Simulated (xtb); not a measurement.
# A workflow on CH4AlNO (SMILES N[C](=O)[AlH2])

Wanted: a geometry optimisation (GFN2-xTB), then the harmonic vibrations of CH4AlNO. 

The results are computed with xtb 6.7.1.

7 further runs of the same task are left out: 2 that didn't finish, 5 set aside as unsound or not needed.

### 1 The system as given

CH4AlNO: 8 atoms, total charge 0, spin state singlet. SMILES: `N[C](=O)[AlH2]`. The coordinates come from a PBE0-D4/def2-TZVP relaxation. This is one conformer, not always the lowest. The run starts from this shape.

Bond lengths: N1–C2 1.358 Å, C2–O3 1.222 Å, C2–Al4 2.013 Å, N1–H5 1.004 Å, N1–H6 1.010 Å, Al4–H7 1.578 Å, Al4–H8 1.593 Å. Angles: N1–C2–O3 121.6°, N1–C2–Al4 120.9°, O3–C2–Al4 117.5°, C2–N1–H5 121.5°, C2–N1–H6 119.5°, C2–Al4–H7 117.8°, C2–Al4–H8 120.0°, H5–N1–H6 119.0°, H7–Al4–H8 122.2°.

### 2 A structure relaxation at GFN2-xTB (ALPB hexane, reference state reference) (run 1)

File xcontrol:

```
$chrg 0
$spin 0
$end
```

File struc.tmol:

```
$coord
      0.916517170443      1.480789391257      2.117060177418  n
     -0.682569076215      1.051443615742      0.155524460057  c
     -2.390125602427      2.519760814576     -0.355457484042  o
     -0.314828372363     -2.045817502520     -2.022384898574  al
      2.320772653653      0.275333096358      2.534689650961  h
      0.696364076925      3.048695156859      3.183432629545  h
     -2.258033746315     -2.414692042047     -4.252828643470  h
      1.885946672377     -4.023226919328     -1.465860554872  h
$end
```

Started as:

```console
$ xtb struc.tmol --input xcontrol --alpb hexane reference -o tight -P 1 | tee run.log
```

What it wrote:

```text
* xtb version 6.7.1
[...]
      * Solvation model:               ALPB
        Solvent                        hexane
[...]
        Solvent mass                       8.6180E+01 g/mol
[...]
          :  # basis functions                  26          :
[...]
          :  # electrons                        22          :
[...]
          :  Hamiltonian                  GFN2-xTB          :
[...]
          :  net charge                          0          :
          :  unpaired electrons                  0          :
[...]
   *** convergence criteria satisfied after 12 iterations ***
[...]
   *** GEOMETRY OPTIMIZATION CONVERGED AFTER 39 ITERATIONS ***
[...]
   *** convergence criteria satisfied after 3 iterations ***
[...]
         ::                     SUMMARY                     ::
         :::::::::::::::::::::::::::::::::::::::::::::::::::::
         :: total energy             -12.250263262324 Eh    ::
         :: total w/o Gsasa/hb       -12.245462260555 Eh    ::
         :: gradient norm              0.000435030155 Eh/a0 ::
         :: HOMO-LUMO gap              3.388525518214 eV    ::
         ::.................................................::
         :: SCC energy               -12.360223775826 Eh    ::
         :: -> isotropic ES            0.062595956558 Eh    ::
         :: -> anisotropic ES          0.001929010689 Eh    ::
         :: -> anisotropic XC         -0.000032111704 Eh    ::
         :: -> dispersion             -0.003660996932 Eh    ::
         :: -> Gsolv                  -0.011428562192 Eh    ::
         ::    -> Gelec               -0.006627560424 Eh    ::
         ::    -> Gsasa               -0.008078514469 Eh    ::
         ::    -> Ghb                  0.000000000000 Eh    ::
         ::    -> Gshift               0.003277512700 Eh    ::
[...]
        11        2.0000           -0.3864506             -10.5159 (HOMO)
        12                         -0.2619246              -7.1273 (LUMO)
[...]
     #   Z          covCN         q      C6AA      α(0)
     1   7 n        2.634    -0.178    24.863     7.406
     2   6 c        2.601     0.099    25.814     8.309
     3   8 o        1.587    -0.399    20.878     6.166
     4  13 al       3.331     0.387    92.949    19.646
     5   1 h        0.860     0.211     1.051     1.606
     6   1 h        0.860     0.209     1.063     1.615
     7   1 h        0.883    -0.164     8.482     4.559
     8   1 h        0.883    -0.164     8.495     4.562
[...]
molecular dipole:
                 x           y           z       tot (Debye)
 q only:        1.193       1.127       0.864
   full:        1.052       1.264       1.097       5.025
molecular quadrupole (traceless):
[...]
          | TOTAL ENERGY              -12.250263262324 Eh   |
          | GRADIENT NORM               0.000435030155 Eh/α |
          | HOMO-LUMO GAP               3.388525518214 eV   |
           -------------------------------------------------
[...]
```

Standard error:

```text
normal termination of xtb
```

Wall time 0.14 s (1 thread of Intel Xeon Platinum 8375C at 2.90GHz (Ice Lake), shared host).

The path in brief:

```csv
step,energy from the first frame kept (eV)
0,0.0000
2,-0.0565
4,-0.1351
6,-0.3984
8,-0.4304
10,-0.5498
12,-0.5785
14,-0.5843
16,-0.5955
18,-0.6114
20,-0.6928
22,-0.7911
24,-0.8434
26,-0.8745
28,-0.8832
30,-0.8857
32,-0.8867
34,-0.8874
36,-0.8877
38,-0.8878
```

After the run. Bond lengths: N1–C2 1.311 Å, C2–O3 1.331 Å, C2–Al4 1.990 Å, O3–Al4 1.825 Å, N1–H5 1.008 Å, N1–H6 1.017 Å, Al4–H7 1.540 Å, Al4–H8 1.540 Å. Some angles: N1–C2–O3 115.1°, N1–C2–Al4 178.1°, O3–C2–Al4 63.0°, C2–O3–Al4 76.4°, C2–Al4–O3 40.5°, C2–N1–H5 121.0°, C2–N1–H6 120.6°, C2–Al4–H7 118.3°, C2–Al4–H8 118.1°, O3–Al4–H7 115.5°.

### 3 The harmonic vibrations at GFN2-xTB (ALPB hexane, reference state reference) (run 2)

File input.inp:

```
$chrg 0
$spin 0
$end
```

File coord:

```
$coord
      1.110951091406      2.118061732264      2.115812958176  n
      0.453893317874      0.472431531156      0.384653752668  c
     -1.940106223108     -0.290375316310      0.491990196546  o
     -0.654260978868     -2.032872878566     -2.191874434692  al
      2.886613347150      2.800819781092      2.194765715663  h
     -0.162497549457      2.723378804504      3.422879826796  h
     -1.445149156546     -1.055544321432     -4.816156001221  h
     -0.075400072373     -4.843632619073     -1.707877779653  h
$end
```

Started as:

```console
$ xtb coord --hess --gfn 2 --input input.inp --alpb hexane reference | tee out.txt
```

What it wrote:

```text
* xtb version 6.7.1
[...]
      * Solvation model:               ALPB
        Solvent                        hexane
[...]
        Solvent mass                       8.6180E+01 g/mol
[...]
          :  # basis functions                  26          :
[...]
          :  # electrons                        22          :
[...]
          :  Hamiltonian                  GFN2-xTB          :
[...]
          :  net charge                          0          :
          :  unpaired electrons                  0          :
[...]
   *** convergence criteria satisfied after 12 iterations ***
[...]
         ::                     SUMMARY                     ::
         :::::::::::::::::::::::::::::::::::::::::::::::::::::
         :: total energy             -12.250263263420 Eh    ::
         :: total w/o Gsasa/hb       -12.245462256315 Eh    ::
         :: gradient norm              0.000433844470 Eh/a0 ::
         :: HOMO-LUMO gap              3.388533845337 eV    ::
         ::.................................................::
         :: SCC energy               -12.360224115200 Eh    ::
         :: -> isotropic ES            0.062592043739 Eh    ::
         :: -> anisotropic ES          0.001928675902 Eh    ::
         :: -> anisotropic XC         -0.000032132179 Eh    ::
         :: -> dispersion             -0.003660951388 Eh    ::
         :: -> Gsolv                  -0.011428672008 Eh    ::
         ::    -> Gelec               -0.006627664903 Eh    ::
         ::    -> Gsasa               -0.008078519805 Eh    ::
         ::    -> Ghb                  0.000000000000 Eh    ::
         ::    -> Gshift               0.003277512700 Eh    ::
[...]
        11        2.0000           -0.3864493             -10.5158 (HOMO)
        12                         -0.2619228              -7.1273 (LUMO)
[...]
     #   Z          covCN         q      C6AA      α(0)
     1   7 n        2.634    -0.178    24.863     7.406
     2   6 c        2.601     0.099    25.814     8.309
     3   8 o        1.587    -0.399    20.878     6.166
     4  13 al       3.331     0.387    92.949    19.646
     5   1 h        0.860     0.211     1.051     1.606
     6   1 h        0.860     0.209     1.063     1.615
     7   1 h        0.883    -0.164     8.482     4.559
     8   1 h        0.883    -0.164     8.495     4.562
[...]
molecular dipole:
                 x           y           z       tot (Debye)
 q only:        1.193       1.127       0.864
   full:        1.052       1.264       1.097       5.025
molecular quadrupole (traceless):
[...]
          | TOTAL ENERGY              -12.250263263800 Eh   |
          | TOTAL ENTHALPY            -12.197042399965 Eh   |
          | TOTAL FREE ENERGY         -12.231536723255 Eh   |
          | GRADIENT NORM               0.000433879741 Eh/α |
[...]
```

Standard error:

```text
normal termination of xtb
```

It took 0.15 s on 1 thread of Intel Xeon Platinum 8375C at 2.90GHz (Ice Lake), shared host.

### 4 Results

| quantity | value |
| --- | --- |
| run 1, GFN2-xTB: total energy at the end | -12.25026 Eh |
| run 1, GFN2-xTB: dipole moment | 5.03 D |
| run 1, GFN2-xTB: HOMO energy | -10.52 eV |
| run 1, GFN2-xTB: LUMO energy | -7.13 eV |
| run 1, GFN2-xTB: HOMO–LUMO gap | 3.39 eV |
| run 1, GFN2-xTB: dispersion energy | -9.61 kJ/mol |
| run 1, GFN2-xTB: solvent term in the energy | -30.0 kJ/mol |
| run 1, GFN2-xTB: mean polarisability (D4 model) | 53.9 bohr³ |
| run 2, GFN2-xTB: lowest harmonic wavenumber | 146 cm⁻¹ |
| run 2, GFN2-xTB: highest harmonic wavenumber | 3482 cm⁻¹ |
| run 2, GFN2-xTB: zero-point energy | 122.5 kJ/mol |

The optimisation (run 1, GFN2-xTB) took 39 steps and changed the energy by -0.888 eV. Bonds broke or formed on the way. All 18 modes (run 2, GFN2-xTB) are real, so the shape is a minimum at this level. Mulliken charges (run 2, GFN2-xTB) run from -0.40 on O3 to +0.39 on Al4.
